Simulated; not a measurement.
# A Ga vacancy in chalcopyrite AgGaS2, 63 atoms, charge −3

Aim: the barrier for an atom's jump, from a relaxed start and a climbing-image band; single points by other levels frame it (PBEsol and HSE06).

Method: density functional theory, PAW datasets, plane waves.

## (1) Starting point

63 atoms (16 Ag, 15 Ga, 32 S); a = 11.304 Å, b = 11.304 Å, c = 10.496 Å, α = 90.00°, β = 90.00°, γ = 90.00°. All atoms were shaken off their sites by about 0.02 Å along each axis. Defect site 1: (0.500, 0.500, 0.500).

Steps to follow: (2) PBEsol relaxation at the single k point (¼, ¼, ¼), on 1 × NVIDIA GB200 with 8 threads of Arm Neoverse-V2; (3) HSE06 single point at the single k point (¼, ¼, ¼), on 1 × NVIDIA GB200 with 8 threads of Arm Neoverse-V2; (4) PBEsol band at the single k point (¼, ¼, ¼), on 1 × NVIDIA GB200 with 8 threads of Arm Neoverse-V2; (5) HSE06 single point at the single k point (¼, ¼, ¼), on 1 × NVIDIA GB200 with 8 threads of Arm Neoverse-V2.

## (2) Relaxation of the positions (PBEsol)

File in.yaml:

```yaml
crystal:
  lattice:
    - [11.304185, 0.000002, -0.000026]
    - [0.000002, 11.304185, -0.000026]
    - [-0.000023, -0.000023, 10.495578]
  atoms:
    - { symbol: Ag, position: [0.000250, 0.001652, 0.997871] }
    - { symbol: Ag, position: [0.997496, 0.499991, 0.999591] }
    - { symbol: Ag, position: [0.499878, 0.004120, 0.999185] }
    - { symbol: Ag, position: [0.499980, 0.501616, 0.000209] }
    - { symbol: Ag, position: [0.000817, 0.247992, 0.251043] }
    - { symbol: Ag, position: [0.000393, 0.748402, 0.249576] }
    - { symbol: Ag, position: [0.497522, 0.250794, 0.249266] }
    - { symbol: Ag, position: [0.498686, 0.752237, 0.251265] }
    - { symbol: Ag, position: [0.249484, 0.997422, 0.750333] }
    - { symbol: Ag, position: [0.251884, 0.501172, 0.748717] }
    - { symbol: Ag, position: [0.748035, 0.998651, 0.745099] }
    - { symbol: Ag, position: [0.748383, 0.500375, 0.748619] }
    - { symbol: Ag, position: [0.252643, 0.250630, 0.502553] }
    - { symbol: Ag, position: [0.247694, 0.747885, 0.500454] }
    - { symbol: Ag, position: [0.746943, 0.250897, 0.501137] }
    - { symbol: Ag, position: [0.751779, 0.752316, 0.501548] }
    - { symbol: Ga, position: [0.997267, 0.000959, 0.500075] }
    - { symbol: Ga, position: [0.999900, 0.501951, 0.497780] }
    - { symbol: Ga, position: [0.500924, 0.998428, 0.498390] }
    - { symbol: Ga, position: [0.251093, 0.000514, 0.251014] }
    - { symbol: Ga, position: [0.249153, 0.500658, 0.247645] }
    - { symbol: Ga, position: [0.750888, 0.002460, 0.251103] }
    - { symbol: Ga, position: [0.750178, 0.502921, 0.249405] }
    - { symbol: Ga, position: [0.245672, 0.251765, 0.999830] }
    - { symbol: Ga, position: [0.248798, 0.748549, 0.999222] }
    - { symbol: Ga, position: [0.751097, 0.250533, 0.001507] }
    - { symbol: Ga, position: [0.748041, 0.751319, 0.999943] }
    - { symbol: Ga, position: [0.002517, 0.250251, 0.747470] }
    - { symbol: Ga, position: [0.999943, 0.750121, 0.750164] }
    - { symbol: Ga, position: [0.500309, 0.251755, 0.751985] }
    - { symbol: Ga, position: [0.499831, 0.747927, 0.755591] }
    - { symbol: S, position: [0.141361, 0.129214, 0.126418] }
    - { symbol: S, position: [0.140376, 0.623766, 0.125194] }
    - { symbol: S, position: [0.640055, 0.123329, 0.123193] }
    - { symbol: S, position: [0.642242, 0.625526, 0.126217] }
    - { symbol: S, position: [0.111090, 0.126828, 0.627873] }
    - { symbol: S, position: [0.108886, 0.625466, 0.624154] }
    - { symbol: S, position: [0.609788, 0.127459, 0.623989] }
    - { symbol: S, position: [0.608541, 0.625889, 0.626434] }
    - { symbol: S, position: [0.359545, 0.375688, 0.124519] }
    - { symbol: S, position: [0.358341, 0.875713, 0.121750] }
    - { symbol: S, position: [0.860566, 0.373915, 0.126660] }
    - { symbol: S, position: [0.863342, 0.877589, 0.123746] }
    - { symbol: S, position: [0.373777, 0.107368, 0.374631] }
    - { symbol: S, position: [0.374924, 0.608259, 0.377724] }
    - { symbol: S, position: [0.876501, 0.109661, 0.376366] }
    - { symbol: S, position: [0.878273, 0.607791, 0.378744] }
    - { symbol: S, position: [0.124955, 0.388409, 0.376149] }
    - { symbol: S, position: [0.125348, 0.891762, 0.376466] }
    - { symbol: S, position: [0.627596, 0.391063, 0.373971] }
    - { symbol: S, position: [0.624114, 0.888269, 0.372042] }
    - { symbol: S, position: [0.124071, 0.360362, 0.875750] }
    - { symbol: S, position: [0.124021, 0.860054, 0.874956] }
    - { symbol: S, position: [0.626787, 0.359908, 0.870960] }
    - { symbol: S, position: [0.622108, 0.857002, 0.872696] }
    - { symbol: S, position: [0.392370, 0.376591, 0.625741] }
    - { symbol: S, position: [0.391595, 0.875213, 0.623513] }
    - { symbol: S, position: [0.888039, 0.374265, 0.626518] }
    - { symbol: S, position: [0.888481, 0.872926, 0.620585] }
    - { symbol: S, position: [0.374428, 0.137769, 0.876503] }
    - { symbol: S, position: [0.374420, 0.641818, 0.873380] }
    - { symbol: S, position: [0.873308, 0.141837, 0.876315] }
    - { symbol: S, position: [0.875157, 0.639173, 0.872058] }
  symmetry: { detect: false }
kpoints:
  mp_grid: { grid: [1, 1, 1], shift: [0.25, 0.25, 0.25] }
hamiltonian:
  xc: pbesol
total_charge: -3
scf:
  occupations: { method: fermi_dirac, width: 0.01 }
relax:
  f_tol: 0.03
  max_steps: 80
  escape_saddle: false
  adjacent_minimum: "off"
output:
  forces: true
  eigenvalues: true
  populations: true
  charged_corrections: { epsilon: 9 }
```

Command:

```sh
$ dft run in.yaml --threads 8 --pin off --max-ram 118750MiB --runs-dir r --events-out ev --progress --plain --backend cuda --devices 0, --max-vram 170GiB
```

Only the run's report was kept, not its log:

```
                           item             value
                    plane waves             26175
                       k points                 1
                          bands               417
                      electrons               694
SCF iterations of the last step                 7
               free energy (eV)      -204827.3321
        E at zero smearing (eV)      -204827.3321
              Fermi energy (eV)             8.306
           largest force (eV/Å)  0.030 on atom 45
             monopole term (eV)             1.849
```

Wall time 4.8 s (1 × NVIDIA GB200 with 8 threads of Arm Neoverse-V2, shared host); peak host memory 2 GiB.

Step by step:

| accepted step | energy change (eV) | largest force component (eV/Å) | SCF cycles |
| --- | --- | --- | --- |
| 1 | 0.000 | 1.632 | 8 |
| 2 | -0.939 | 0.778 | 6 |
| 3 | -1.170 | 0.212 | 6 |
| 4 | -1.190 | 0.063 | 6 |
| 5 | -1.197 | 0.027 | 7 |

Largest shifts, less the median shift:

```
atom  shift (Å)      dx      dy      dz
 S39      0.267  -0.205  -0.089  -0.146
 Ag7      0.233   0.107   0.164   0.127
 S50      0.220  -0.066   0.187   0.094
Ag16      0.217  -0.113  -0.121   0.140
Ag12      0.196  -0.153   0.092  -0.083
 Ag8      0.188  -0.064  -0.151   0.091
 S56      0.186   0.162   0.037  -0.085
Ag10      0.177   0.138  -0.088  -0.067
```

The shell about the vacant site (Å):

```
atom  before (Å)  after (Å)  own shift (Å)
 S39       2.300      2.056          0.263
 S56       2.273      2.119          0.188
 S50       2.312      2.122          0.218
 S45       2.268      2.133          0.164
 Ag7       3.855      3.649          0.235
Ag12       3.833      3.671          0.191
Ag10       3.832      3.685          0.180
 Ag8       3.866      3.690          0.190
```

Top filled level 7.459 eV, lowest empty level 9.153 eV: 1.69 eV apart at the single k point (¼, ¼, ¼).

## (3) Single point with HSE06

File in.yaml:

```yaml
crystal:
  lattice:
    - [11.304185, 0.000002, -0.000026]
    - [0.000002, 11.304185, -0.000026]
    - [-0.000023, -0.000023, 10.495578]
  atoms:
    - { symbol: Ag, position: [0.000570, 0.001090, 0.001261] }
    - { symbol: Ag, position: [0.000474, 0.501449, 0.992866] }
    - { symbol: Ag, position: [0.501560, 0.001275, 0.008907] }
    - { symbol: Ag, position: [0.500640, 0.500906, 0.001325] }
    - { symbol: Ag, position: [0.998170, 0.251516, 0.253980] }
    - { symbol: Ag, position: [0.003470, 0.750319, 0.253840] }
    - { symbol: Ag, position: [0.507345, 0.265076, 0.261628] }
    - { symbol: Ag, position: [0.493367, 0.738662, 0.260254] }
    - { symbol: Ag, position: [0.251181, 0.003572, 0.748799] }
    - { symbol: Ag, position: [0.264446, 0.493151, 0.742608] }
    - { symbol: Ag, position: [0.749258, 0.997135, 0.749547] }
    - { symbol: Ag, position: [0.735212, 0.508292, 0.741033] }
    - { symbol: Ag, position: [0.258422, 0.260996, 0.512022] }
    - { symbol: Ag, position: [0.258717, 0.743068, 0.491375] }
    - { symbol: Ag, position: [0.741932, 0.259293, 0.491186] }
    - { symbol: Ag, position: [0.742075, 0.741396, 0.515193] }
    - { symbol: Ga, position: [0.999829, 0.000561, 0.499176] }
    - { symbol: Ga, position: [0.999358, 0.500222, 0.498975] }
    - { symbol: Ga, position: [0.499492, 0.000365, 0.499287] }
    - { symbol: Ga, position: [0.252637, 0.001434, 0.251275] }
    - { symbol: Ga, position: [0.252075, 0.510741, 0.254252] }
    - { symbol: Ga, position: [0.747857, 0.998629, 0.251234] }
    - { symbol: Ga, position: [0.749058, 0.490634, 0.253713] }
    - { symbol: Ga, position: [0.250711, 0.251737, 0.001083] }
    - { symbol: Ga, position: [0.250467, 0.750142, 0.997575] }
    - { symbol: Ga, position: [0.749284, 0.250869, 0.997901] }
    - { symbol: Ga, position: [0.748724, 0.749218, 0.999823] }
    - { symbol: Ga, position: [0.999161, 0.252174, 0.747277] }
    - { symbol: Ga, position: [0.000753, 0.747449, 0.746978] }
    - { symbol: Ga, position: [0.490589, 0.251155, 0.745080] }
    - { symbol: Ga, position: [0.508964, 0.746211, 0.742314] }
    - { symbol: S, position: [0.140204, 0.125293, 0.126702] }
    - { symbol: S, position: [0.137335, 0.626049, 0.119087] }
    - { symbol: S, position: [0.641724, 0.127956, 0.128596] }
    - { symbol: S, position: [0.644074, 0.623786, 0.125960] }
    - { symbol: S, position: [0.108881, 0.127270, 0.621382] }
    - { symbol: S, position: [0.111752, 0.622054, 0.625883] }
    - { symbol: S, position: [0.608838, 0.123398, 0.624835] }
    - { symbol: S, position: [0.590743, 0.617758, 0.612807] }
    - { symbol: S, position: [0.356092, 0.376036, 0.126668] }
    - { symbol: S, position: [0.358419, 0.872833, 0.126934] }
    - { symbol: S, position: [0.862804, 0.374204, 0.118767] }
    - { symbol: S, position: [0.859096, 0.874300, 0.125689] }
    - { symbol: S, position: [0.375911, 0.113063, 0.373817] }
    - { symbol: S, position: [0.378647, 0.595051, 0.382739] }
    - { symbol: S, position: [0.871678, 0.108802, 0.377045] }
    - { symbol: S, position: [0.875031, 0.609617, 0.374032] }
    - { symbol: S, position: [0.124431, 0.391436, 0.374445] }
    - { symbol: S, position: [0.127407, 0.891816, 0.377121] }
    - { symbol: S, position: [0.622089, 0.407370, 0.383253] }
    - { symbol: S, position: [0.623052, 0.887688, 0.373775] }
    - { symbol: S, position: [0.126342, 0.358528, 0.871364] }
    - { symbol: S, position: [0.123545, 0.859683, 0.872015] }
    - { symbol: S, position: [0.622933, 0.355578, 0.873093] }
    - { symbol: S, position: [0.623093, 0.860756, 0.878643] }
    - { symbol: S, position: [0.406992, 0.379671, 0.617973] }
    - { symbol: S, position: [0.390151, 0.876042, 0.624792] }
    - { symbol: S, position: [0.887392, 0.376723, 0.625876] }
    - { symbol: S, position: [0.890937, 0.872487, 0.621512] }
    - { symbol: S, position: [0.374537, 0.137544, 0.880553] }
    - { symbol: S, position: [0.375475, 0.643626, 0.873235] }
    - { symbol: S, position: [0.874837, 0.139984, 0.872325] }
    - { symbol: S, position: [0.871643, 0.641001, 0.870120] }
  symmetry: { detect: false }
kpoints:
  mp_grid: { grid: [1, 1, 1], shift: [0.25, 0.25, 0.25] }
hamiltonian:
  xc: hse06
total_charge: -3
scf:
  occupations: { method: fermi_dirac, width: 0.01 }
output:
  forces: true
  eigenvalues: true
  populations: true
  charged_corrections: { epsilon: 9 }
  eigenstates: { kpoints: [[0.25, 0.25, 0.25]], e_range: [-6.0, 6.0], localisation: true }
```

Command:

```sh
$ dft run in.yaml --threads 8 --pin off --max-ram 118750MiB --runs-dir r --events-out ev --progress --plain --backend cuda --devices 0, --max-vram 170GiB
```

The log of this run was not kept. Its report gave:

```
                   item             value
            plane waves             26175
               k points                 1
                  bands               417
              electrons               694
         SCF iterations                22
   outer exchange loops                 2
       free energy (eV)      -207146.9514
E at zero smearing (eV)      -207146.9514
      Fermi energy (eV)             8.339
   largest force (eV/Å)  0.446 on atom 39
     monopole term (eV)             1.849
```

Wall time 26 s (1 × NVIDIA GB200 with 8 threads of Arm Neoverse-V2, shared host); peak host memory 4.4 GiB.

At the single k point (¼, ¼, ¼) the filled levels end at 6.944 eV and the empty ones begin at 9.733 eV, a spacing of 2.79 eV.

The states next to the gap (eigenstates.tsv), from the top filled level:

```csv
level (eV),spin,filling,atoms sharing it,main element,its share,largest atom
-0.36,both,2.00,15.1,S,0.62,S50 (0.16)
-0.29,both,2.00,9.5,S,0.65,S39 (0.28)
-0.24,both,2.00,18.6,S,0.64,S45 (0.14)
-0.14,both,2.00,17.0,S,0.65,S39 (0.12)
-0.03,both,2.00,10.3,S,0.68,S45 (0.21)
0.00,both,2.00,15.6,S,0.68,S56 (0.18)
2.79,both,0.00,59.2,S,0.50,–
3.25,both,0.00,46.3,S,0.51,–
```

On these atoms HSE06 leaves forces up to 0.45 eV/Å (on S39), as they were relaxed at another level of theory (and may have been on other k points).

[end of part 1 of 2]
